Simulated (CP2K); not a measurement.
# CH7AlSi2 (SMILES [SiH3][Al]1[CH2][SiH2]1) at AM1

What is the vertical electron affinity of CH7AlSi2 at AM1? 

Program for the calculation: CP2K 2026.2.

2 further runs of the same task are left out: 1 that didn't finish, 1 set aside as unsound or not needed.

### Step 1. The structure to begin with

CH7AlSi2 has 11 atoms, charge 0, and is taken as a singlet. SMILES: `[SiH3][Al]1[CH2][SiH2]1`. The shape comes from GFN2-xTB, which is rough for such elements, and wasn't checked as a minimum.

Bond lengths: Si1–Al2 2.449 Å, Al2–C3 1.982 Å, Al2–Si4 2.384 Å, Si1–H5 1.486 Å, Si1–H6 1.490 Å, Si1–H7 1.485 Å, C3–H8 1.097 Å, C3–H9 1.095 Å, Si4–H10 1.484 Å, Si4–H11 1.486 Å. Some angles: Si1–Al2–C3 146.2°, Si1–Al2–Si4 158.9°, C3–Al2–Si4 55.0°, Al2–Si1–H5 114.8°, Al2–Si1–H6 108.9°, Al2–Si1–H7 119.1°, Al2–C3–H8 120.5°, Al2–C3–H9 127.7°, Al2–Si4–H10 132.6°, Al2–Si4–H11 125.1°. A long bond or contact: C3–Si4 2.046 Å.

### Step 2. A single-point energy at AM1

Contents of calc.inp:

```
&FORCE_EVAL
  METHOD QS
  &DFT
    &QS
      METHOD AM1
      EPS_DEFAULT 1.0E-10
      &SE
        &COULOMB
          CUTOFF [angstrom] 50
          RC_RANGE [angstrom] 0
        &END
        &EXCHANGE
          CUTOFF [angstrom] 50
          RC_RANGE [angstrom] 0
        &END
      &END
    &END
    &POISSON
      PERIODIC NONE
      POISSON_SOLVER ANALYTIC
    &END
    &SCF
      SCF_GUESS ATOMIC
      EPS_SCF 1.0E-07
      MAX_SCF 50
      &OT
        MINIMIZER DIIS
        PRECONDITIONER FULL_ALL
      &END
      &OUTER_SCF
        EPS_SCF 1.0E-07
        MAX_SCF 5
      &END
    &END
    &PRINT
      &MOMENTS
        PERIODIC F
        REFERENCE COM
        MAX_MOMENT 1
      &END
      &MO_CUBES
        NLUMO 1
        NHOMO -1
        WRITE_CUBE F
      &END
      &HIRSHFELD OFF
      &END
    &END
  &END
  &SUBSYS
    &CELL
      ABC 15.5 16.2 13.6
      PERIODIC NONE
    &END
    &COORD
      Si    -1.333020     2.212340    -0.707560
      Al    -0.059730     0.192870    -0.163610
      C      0.332980    -1.186740     1.203580
      Si     1.450960    -1.627990    -0.452640
      H     -2.636240     1.965840    -1.377460
      H     -1.701690     2.907300     0.558140
      H     -0.693610     3.268370    -1.532850
      H      0.978590    -0.953890     2.058820
      H     -0.311970    -2.010200     1.527750
      H      2.888640    -1.802720    -0.127240
      H      1.085080    -2.965180    -0.986920
    &END
    &TOPOLOGY
      &CENTER_COORDINATES
      &END
    &END
  &END
&END

&GLOBAL
  PROJECT_NAME calc
  RUN_TYPE ENERGY
  PRINT_LEVEL MEDIUM
&END
```

The run is started by

```sh
OMP_NUM_THREADS=1 cp2k.psmp -i calc.inp -o calc.out
```

The log of the run:

```text
CP2K| version string:                                       CP2K version 2026.2
[...]
 GLOBAL| Method name                                                        CP2K
[...]
 GLOBAL| Run type                                                         ENERGY
[...]
                             - Atoms:                                         11
[...]
                             - Spherical basis functions:                     23
[...]
 Number of electrons:                                                         22
[...]
     1 OT DIIS     0.15E+00    0.0     0.29268809       -12.8347424643 -1.28E+01
[...]
    10 OT DIIS     0.15E+00    0.0     0.00000009       -16.1165311642 -7.11E-13
  *** SCF run converged in    10 steps ***
  Core-core repulsion energy [eV]:                            965.74499242947650
  Core Hamiltonian energy [eV]:                              -624.81540676990846
  Two-electron integral energy [eV]:                        -1558.96540320800773
  Electronic energy [eV]:                                   -1404.29810837391233
  Total energy [eV]:                                         -438.55311594443577
  Atomic reference energy [eV]:                               441.08854999194727
  Heat of formation [kcal/mol]:                                58.46850275971264
[...]
 SE_DIPOLE| Moment [Debye]          0.58971543      -0.86988813      -0.03652054
 SE_DIPOLE| Derivative [a.u.]       0.00000000       0.00000000       0.00000000
 *** WARNING in qs_scf_post_se.F:140 :: Printing of MO cube files not ***
 *** implemented for Semi-Empirical method.                           ***
 ENERGY| Total FORCE_EVAL ( QS ) energy [hartree]            -16.116531164171978
[...]
```

Run time: 1.2 s. Hardware: 1 thread of Arm Neoverse N1, shared host; peak memory 0.14 GiB.

### Step 3. The doublet anion at the same level

Contents of calc.inp:

```
&force_eval
  method Quickstep
  &dft
    charge -1
    multiplicity 2
    lsd T
    &qs
      method AM1
      eps_default 1.0E-10
      &se
        &coulomb
          cutoff [angstrom] 50
          rc_range [angstrom] 0
        &end coulomb
        &exchange
          cutoff [angstrom] 50
          rc_range [angstrom] 0
        &end exchange
      &end se
    &end qs
    # isolated system
    &poisson
      periodic NONE
      poisson_solver ANALYTIC
    &end poisson
    &scf
      scf_guess ATOMIC
      eps_scf 1.0E-07
      max_scf 40
      &ot ON
        minimizer DIIS
        preconditioner FULL_ALL
      &end ot
      &outer_scf
        eps_scf 1.0E-07
        max_scf 10
      &end outer_scf
    &end scf
    # extra output
    &print
      &moments
        periodic F
        reference COM
        max_moment 1
      &end moments
      &mo_cubes
        nlumo 1
        nhomo -1
        write_cube F
      &end mo_cubes
      &hirshfeld OFF
      &end hirshfeld
    &end print
  &end dft
  # structure
  &subsys
    &cell
      abc [angstrom] 15.5 16.2 13.6
      periodic NONE
    &end cell
    &coord
      Si    -1.333020     2.212340    -0.707560
      Al    -0.059730     0.192870    -0.163610
      C      0.332980    -1.186740     1.203580
      Si     1.450960    -1.627990    -0.452640
      H     -2.636240     1.965840    -1.377460
      H     -1.701690     2.907300     0.558140
      H     -0.693610     3.268370    -1.532850
      H      0.978590    -0.953890     2.058820
      H     -0.311970    -2.010200     1.527750
      H      2.888640    -1.802720    -0.127240
      H      1.085080    -2.965180    -0.986920
    &end coord
    &topology
      &center_coordinates
      &end center_coordinates
    &end topology
  &end subsys
&end force_eval

&global
  project calc
  run_type ENERGY
  print_level MEDIUM
&end global
```

The run is started by

```sh
OMP_NUM_THREADS=1 cp2k.psmp -i calc.inp > calc.out 2>&1
```

The log of the run:

```text
CP2K| version string:                                       CP2K version 2026.2
[...]
 GLOBAL| Method name                                                        CP2K
[...]
 GLOBAL| Run type                                                         ENERGY
[...]
                             - Atoms:                                         11
[...]
                             - Spherical basis functions:                     23
[...]
 Number of electrons:                                                         12
[...]
     1 OT DIIS     0.15E+00    0.0     0.14305357       -12.9639146924 -1.30E+01
[...]
    20 OT DIIS     0.15E+00    0.0     0.00000009       -16.1945623688 -4.48E-13
  *** SCF run converged in    20 steps ***
  Core-core repulsion energy [eV]:                            965.74499242947650
  Core Hamiltonian energy [eV]:                              -630.58181273503794
  Two-electron integral energy [eV]:                        -1551.67926540053281
  Electronic energy [eV]:                                   -1406.42144543530412
  Total energy [eV]:                                         -440.67645300582774
  Atomic reference energy [eV]:                               441.08854999194727
  Heat of formation [kcal/mol]:                                 9.50318301272630
[...]
 SE_DIPOLE| Moment [Debye]          0.27743652      -0.51026323      -0.04642781
 SE_DIPOLE| Derivative [a.u.]       0.00000000       0.00000000       0.00000000
 *** WARNING in qs_scf_post_se.F:140 :: Printing of MO cube files not ***
 *** implemented for Semi-Empirical method.                           ***
 ENERGY| Total FORCE_EVAL ( QS ) energy [hartree]            -16.194562368780499
[...]
```

Run time: 2.7 s. Hardware: 1 thread of Arm Neoverse N1, shared host; peak memory 0.14 GiB.

### Step 4. Results

Level: AM1.

| quantity | value |
| --- | --- |
| singlet CH7AlSi2: total energy | -16.11653 Eh |
| singlet CH7AlSi2: dipole moment | 1.05 D |
| singlet CH7AlSi2: heat of formation | 58.5 kcal/mol |
| doublet anion: total energy | -16.19456 Eh |
| doublet anion: heat of formation | 9.5 kcal/mol |
| vertical electron affinity (to the doublet anion) | 2.123 eV |

At fixed nuclei the extra electron is bound by 2.12 eV (205 kJ/mol). A minimal valence basis can't be trusted even for the sign of an electron affinity.
